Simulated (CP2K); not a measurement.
**CH3BrClGe (SMILES [CH3][Ge]([Cl])[Br]) at PM3**

Aim: the vertical doublet–quartet gap of CH3BrClGe at PM3, from 2 runs. The job is set up through an ASE script.

The results are computed with CP2K 2026.2.

1 further run of the same task is left out (set aside as unsound or not needed).

## (1) The molecule

The species is CH3BrClGe (7 atoms), meant as a doublet with charge 0. As SMILES, `[CH3][Ge]([Cl])[Br]`. The shape comes from a force field and isn't a relaxed structure.

Bond lengths: C1–Ge2 1.901 Å, Ge2–Cl3 2.134 Å, Ge2–Br4 2.287 Å, C1–H5 1.132 Å, C1–H6 1.161 Å, C1–H7 1.087 Å. Angles: C1–Ge2–Cl3 108.2°, C1–Ge2–Br4 110.3°, Cl3–Ge2–Br4 108.0°, Ge2–C1–H5 110.3°, Ge2–C1–H6 110.1°, Ge2–C1–H7 113.3°, H5–C1–H6 103.4°, H5–C1–H7 109.8°, H6–C1–H7 109.5°.

## (2) Energy and gradient at PM3

run.py

```python
import numpy as np
from ase import Atoms
from ase.calculators.cp2k import CP2K

atoms = Atoms(['C', 'Ge', 'Cl', 'Br', 'H', 'H', 'H'],
              positions=[(-0.465500, 0.682700, 0.301100),
                         (0.425100, -0.510800, -0.880000),
                         (2.503800, -0.495300, -0.398400),
                         (-0.352100, -2.641800, -0.587500),
                         (-0.104700, 1.743000, 0.133600),
                         (-1.594600, 0.737700, 0.036900),
                         (-0.350700, 0.416400, 1.348600)])
atoms.set_cell([20.1, 20.4, 18.2])
atoms.center()
cp2k_input = """
&FORCE_EVAL
 METHOD QS
 &DFT
  MULTIPLICITY 2
  UNRESTRICTED_KOHN_SHAM T
  &QS
   METHOD PM3
   EPS_DEFAULT 1.0E-10
   &SE
    &COULOMB
     CUTOFF [angstrom] 50
     RC_RANGE [angstrom] 0
    &END COULOMB
    &EXCHANGE
     CUTOFF [angstrom] 50
     RC_RANGE [angstrom] 0
    &END EXCHANGE
   &END SE
  &END QS
  # no periodic images
  &POISSON
   PERIODIC NONE
   POISSON_SOLVER ANALYTIC
  &END POISSON
  # SCF settings
  &SCF
   SCF_GUESS ATOMIC
   EPS_SCF 1.0E-07
   MAX_SCF 40
   &OT
    MINIMIZER DIIS
    PRECONDITIONER FULL_SINGLE_INVERSE
   &END OT
   &OUTER_SCF
    EPS_SCF 1.0E-07
    MAX_SCF 5
   &END OUTER_SCF
  &END SCF
  &PRINT
   &MOMENTS
    PERIODIC F
    REFERENCE COM
    MAX_MOMENT 1
   &END MOMENTS
   &MO_CUBES
    NLUMO 1
    NHOMO -1
    WRITE_CUBE F
   &END MO_CUBES
   &HIRSHFELD OFF
   &END HIRSHFELD
  &END PRINT
 &END DFT
 &SUBSYS
 &END SUBSYS
&END FORCE_EVAL
"""
cp2k = CP2K(command="cp2k.psmp -s", label="mol", inp=cp2k_input, basis_set=None, basis_set_file=None, potential_file=None, pseudo_potential=None, xc=None, cutoff=None, max_scf=None, charge=None, uks=False,
            force_eval_method=None, print_level="LOW", poisson_solver=None, stress_tensor=False)
atoms.calc = cp2k
e = atoms.get_potential_energy()
f = atoms.get_forces()
print(f"energy = {e:.6f} eV")
print("forces (eV/angstrom):")
for s, v in zip(atoms.get_chemical_symbols(), f):
    print(f"{s:2s} {v[0]:10.5f} {v[1]:10.5f} {v[2]:10.5f}")
```

The run is started by

```
$ OMP_NUM_THREADS=1 python run.py
```

The program printed:

```text
energy = -924.543343 eV
forces (eV/angstrom):
C    -1.74695    1.53731   -1.07961
Ge    0.38161    0.01724    0.55095
Cl   -0.05131   -0.00402   -0.23736
Br   -0.11448   -0.18524   -0.12366
H    -0.24548   -1.14166    0.31808
H     1.79633   -0.22873    0.57839
H    -0.01971    0.00510   -0.00680
```

mol.out:

```text
CP2K| version string:                                       CP2K version 2026.2
 CP2K| Input file name                                                   mol.inp

 GLOBAL| Basis set file name                                           BASIS_SET
 GLOBAL| Potential file name                                           POTENTIAL
 GLOBAL| Coordinate file name                                      __STD_INPUT__
 GLOBAL| Method name                                                        CP2K
 GLOBAL| Project name                                                        mol
 GLOBAL| Run type                                                   ENERGY_FORCE
 GLOBAL| FFT library                                                       FFTW3
 GLOBAL| Diagonalization library                                       ScaLAPACK
 GLOBAL| Global print level                                                  LOW
 GLOBAL| Total number of message passing processes                             1
 GLOBAL| Number of threads for this process                                    1
 GLOBAL| CPU model name                                                  UNKNOWN

 GENERATE|  Preliminary Number of Bonds generated:                             0
 GENERATE|  Achieved consistency in connectivity generation.

[... 6 lines left out ...]
 *** WARNING in qs_kind_types.F:2264 :: Information provided in the input ***
[... 83 lines left out ...]
  Step     Update method      Time    Convergence         Total energy    Change
[... 19 lines left out ...]
  outer SCF iter =    1 RMS gradient =   0.14E-03 energy =        -33.9762967895
[... 31 lines left out ...]
  Heat of formation [kcal/mol]:                               -42.81625642594821
[... 22 lines left out ...]
  *** SCF run converged in     4 steps ***
[... 11 lines left out ...]
  outer SCF iter =    3 RMS gradient =   0.83E-07 energy =        -33.9763441514
[... 3 lines left out ...]
 SE_DIPOLE| Moment [a.u.]           0.40245619      -1.26193954       0.14622890
[... 3 lines left out ...]
 *** WARNING in qs_scf_post_se.F:140 :: Printing of MO cube files not ***
[... 28 lines left out ...]
 -------------------------------------------------------------------------------
```

It took 3.3 s on 1 thread of Arm Neoverse N1, shared host; peak memory 0.14 GiB.

## (3) The quartet, same level

cp2k_ase.py

```python
import numpy as np
from ase import Atoms
from ase.calculators.cp2k import CP2K

atoms = Atoms(['C', 'Ge', 'Cl', 'Br', 'H', 'H', 'H'],
              positions=[(-0.465500, 0.682700, 0.301100),
                         (0.425100, -0.510800, -0.880000),
                         (2.503800, -0.495300, -0.398400),
                         (-0.352100, -2.641800, -0.587500),
                         (-0.104700, 1.743000, 0.133600),
                         (-1.594600, 0.737700, 0.036900),
                         (-0.350700, 0.416400, 1.348600)])
atoms.set_cell([20.1, 20.4, 18.2])
atoms.center()
inp = """
&FORCE_EVAL
  METHOD QUICKSTEP
  &DFT
    CHARGE 0
    MULTIPLICITY 4
    UKS T
    # Quickstep
    &QS
      METHOD PM3
      EPS_DEFAULT 1.0E-10
      &SE
        &COULOMB
          CUTOFF [angstrom] 50
          RC_RANGE [angstrom] 0
        &END COULOMB
        &EXCHANGE
          CUTOFF [angstrom] 50
          RC_RANGE [angstrom] 0
        &END EXCHANGE
      &END SE
    &END QS
    # no periodic images
    &POISSON
      PERIODIC NONE
      POISSON_SOLVER ANALYTIC
    &END POISSON
    &SCF
      SCF_GUESS ATOMIC
      EPS_SCF 1.0E-07
      MAX_SCF 50
      &OT ON
        MINIMIZER DIIS
        PRECONDITIONER FULL_ALL
      &END OT
      &OUTER_SCF
        EPS_SCF 1.0E-07
        MAX_SCF 5
      &END OUTER_SCF
    &END SCF
    &PRINT
      &MOMENTS
        PERIODIC F
        REFERENCE COM
        MAX_MOMENT 1
      &END MOMENTS
      &MO_CUBES
        NLUMO 3
        NHOMO -1
        WRITE_CUBE F
      &END MO_CUBES
      &HIRSHFELD OFF
      &END HIRSHFELD
    &END PRINT
  &END DFT
  # structure
  &SUBSYS
  &END SUBSYS
&END FORCE_EVAL
"""
cp2k = CP2K(command="cp2k.psmp -s", label="gas", inp=inp, basis_set=None, basis_set_file=None, potential_file=None, pseudo_potential=None, xc=None, cutoff=None, max_scf=None, charge=None, uks=False,
            force_eval_method=None, print_level="LOW", poisson_solver=None, stress_tensor=False)
atoms.calc = cp2k
e = atoms.get_potential_energy()
f = atoms.get_forces()
print(f"energy = {e:.6f} eV")
print("forces (eV/angstrom):")
for s, v in zip(atoms.get_chemical_symbols(), f):
    print(f"{s:2s} {v[0]:10.5f} {v[1]:10.5f} {v[2]:10.5f}")
```

The run is started by

```
$ OMP_NUM_THREADS=1 python cp2k_ase.py
```

The program printed:

```text
energy = -922.150805 eV
forces (eV/angstrom):
C    -1.79921    1.16377   -1.30928
Ge    1.31453    2.92003    0.34170
Cl   -0.03942   -0.13273   -0.27711
Br   -0.99629   -2.69440    0.28724
H    -0.24071   -1.18463    0.32352
H     1.78838   -0.14059    0.64635
H    -0.02726    0.06853   -0.01242
```

gas.out:

```text
CP2K| version string:                                       CP2K version 2026.2
 CP2K| Input file name                                                   gas.inp

 GLOBAL| Basis set file name                                           BASIS_SET
 GLOBAL| Potential file name                                           POTENTIAL
 GLOBAL| Coordinate file name                                      __STD_INPUT__
 GLOBAL| Method name                                                        CP2K
 GLOBAL| Project name                                                        gas
 GLOBAL| Run type                                                   ENERGY_FORCE
 GLOBAL| FFT library                                                       FFTW3
 GLOBAL| Diagonalization library                                       ScaLAPACK
 GLOBAL| Global print level                                                  LOW
 GLOBAL| Total number of message passing processes                             1
 GLOBAL| Number of threads for this process                                    1
 GLOBAL| CPU model name                                                  UNKNOWN

 GENERATE|  Preliminary Number of Bonds generated:                             0
 GENERATE|  Achieved consistency in connectivity generation.

[... 6 lines left out ...]
 *** WARNING in qs_kind_types.F:2264 :: Information provided in the input ***
[... 82 lines left out ...]
  Step     Update method      Time    Convergence         Total energy    Change
[... 19 lines left out ...]
  outer SCF iter =    1 RMS gradient =   0.12E-02 energy =        -33.8434796487
[... 30 lines left out ...]
  Heat of formation [kcal/mol]:                                12.74548936018602
[... 22 lines left out ...]
  *** SCF run converged in    33 steps ***
[... 11 lines left out ...]
  outer SCF iter =    3 RMS gradient =   0.92E-07 energy =        -33.8884199953
[... 3 lines left out ...]
 SE_DIPOLE| Moment [a.u.]           1.19421980       0.64281301       0.13894402
[... 3 lines left out ...]
 *** WARNING in qs_scf_post_se.F:140 :: Printing of MO cube files not ***
[... 28 lines left out ...]
 -------------------------------------------------------------------------------
```

It took 4.5 s on 1 thread of Arm Neoverse N1, shared host; peak memory 0.14 GiB.

## (4) Outcome

Level: PM3.

| quantity | value |
| --- | --- |
| doublet: total energy | -33.97634 Eh |
| doublet: dipole moment | 3.39 D |
| doublet: heat of formation | -42.8 kcal/mol |
| quartet: total energy | -33.88842 Eh |
| quartet: dipole moment | 3.47 D |
| quartet: heat of formation | 12.4 kcal/mol |
| vertical energy of the quartet above the doublet | 2.393 eV |

**Reading.** At this shape the quartet lies 2.39 eV (231 kJ/mol) above the doublet.
